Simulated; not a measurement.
# TlCl3: the cost of one run

Program: an electronic-structure code. Level of theory: DFT PBE, scalar-relativistic, plane waves, PAW. These are calculated values, not measurements.

1 further run of the same task is left out (set aside as unsound or not needed).

### Step 1. The system as given

It takes space group P4/mmm (No. 123, tetragonal). The conventional cell has a = 4.099 Å, b = 4.099 Å, c = 6.669 Å, α = 90.00°, β = 90.00°, γ = 90.00°. Tl (site symmetry 4/mmm) has 4 Cl at 2.90 Å as nearest neighbours. Around Cl (site symmetry mmm) lie 4 Cl at 2.90 Å. Cl (site symmetry 4/mmm) is surrounded by 4 Tl at 2.90 Å.

Structure file:

```xyz
4
Lattice="4.0985 0.0000 0.0000 0.0000 4.0985 0.0000 0.0000 0.0000 6.6694" Properties=species:S:1:pos:R:3 pbc="T T T"
Tl    0.0000    0.0000    0.0000
Cl    0.0000    2.0493    3.3347
Cl    2.0493    0.0000    3.3347
Cl    2.0493    2.0493    0.0000
```

It is the end of an earlier relaxation with the same method, from a database cell with other species swapped in; it needn't be the stable form of this composition. At a tolerance of 0.05 Å it has space group P4/mmm (No. 123); it has 28.01 Å³/atom, an uncorrected energy of -0.29 eV/atom over the elements.

### Step 2. Static run: bands, density of states and charges

Input file input.yaml:

```yaml
crystal:
  lattice:
    - [4.0985347919, 0.0, 0.0]
    - [0.0, 4.0985347919, 0.0]
    - [0.0, 0.0, 6.669413793]
  atoms:
    - { symbol: Tl, position: [0.0, 0.0, 0.0] }
    - { symbol: Cl, position: [0.0, 0.5, 0.5] }
    - { symbol: Cl, position: [0.5, 0.0, 0.5] }
    - { symbol: Cl, position: [0.5, 0.5, 0.0] }
basis:
  ecutwfc: 420
kpoints:
  mp_grid: { grid: [12, 12, 8] }
  band_path:
    path:
      - [[0.0, 0.0, 0.0], [0.0, 0.5, 0.0], [0.5, 0.5, 0.0], [0.0, 0.0, 0.0], [0.0, 0.0, 0.5], [0.0, 0.5, 0.5], [0.5, 0.5, 0.5], [0.0, 0.0, 0.5]]
      - [[0.0, 0.5, 0.0], [0.0, 0.5, 0.5]]
      - [[0.5, 0.5, 0.0], [0.5, 0.5, 0.5]]
    npoints: 14
hamiltonian:
  xc: pbe
scf:
  occupations: { method: gaussian, width: 0.1 }
  n_extra_bands: 10
output:
  forces: true
  stress: true
  eigenvalues: true
  populations: true
  dos: { projected: true, de: 0.02, nscf_kmesh: { grid: [15, 15, 10] } }
  bader: true
  write_density: true
  write_potential: true
  elf: true
  volumetric_format: npy
```

The run is started by

```bash
> dft run input.yaml --threads 1 --pin off --max-ram 2048MiB --backend cpu --events-out ev --progress --plain --runs-dir out
```

What time and memory should one allow on 1 thread of Arm Neoverse N1, shared host?

About 1.9 min, with a peak of 0.67 GiB.
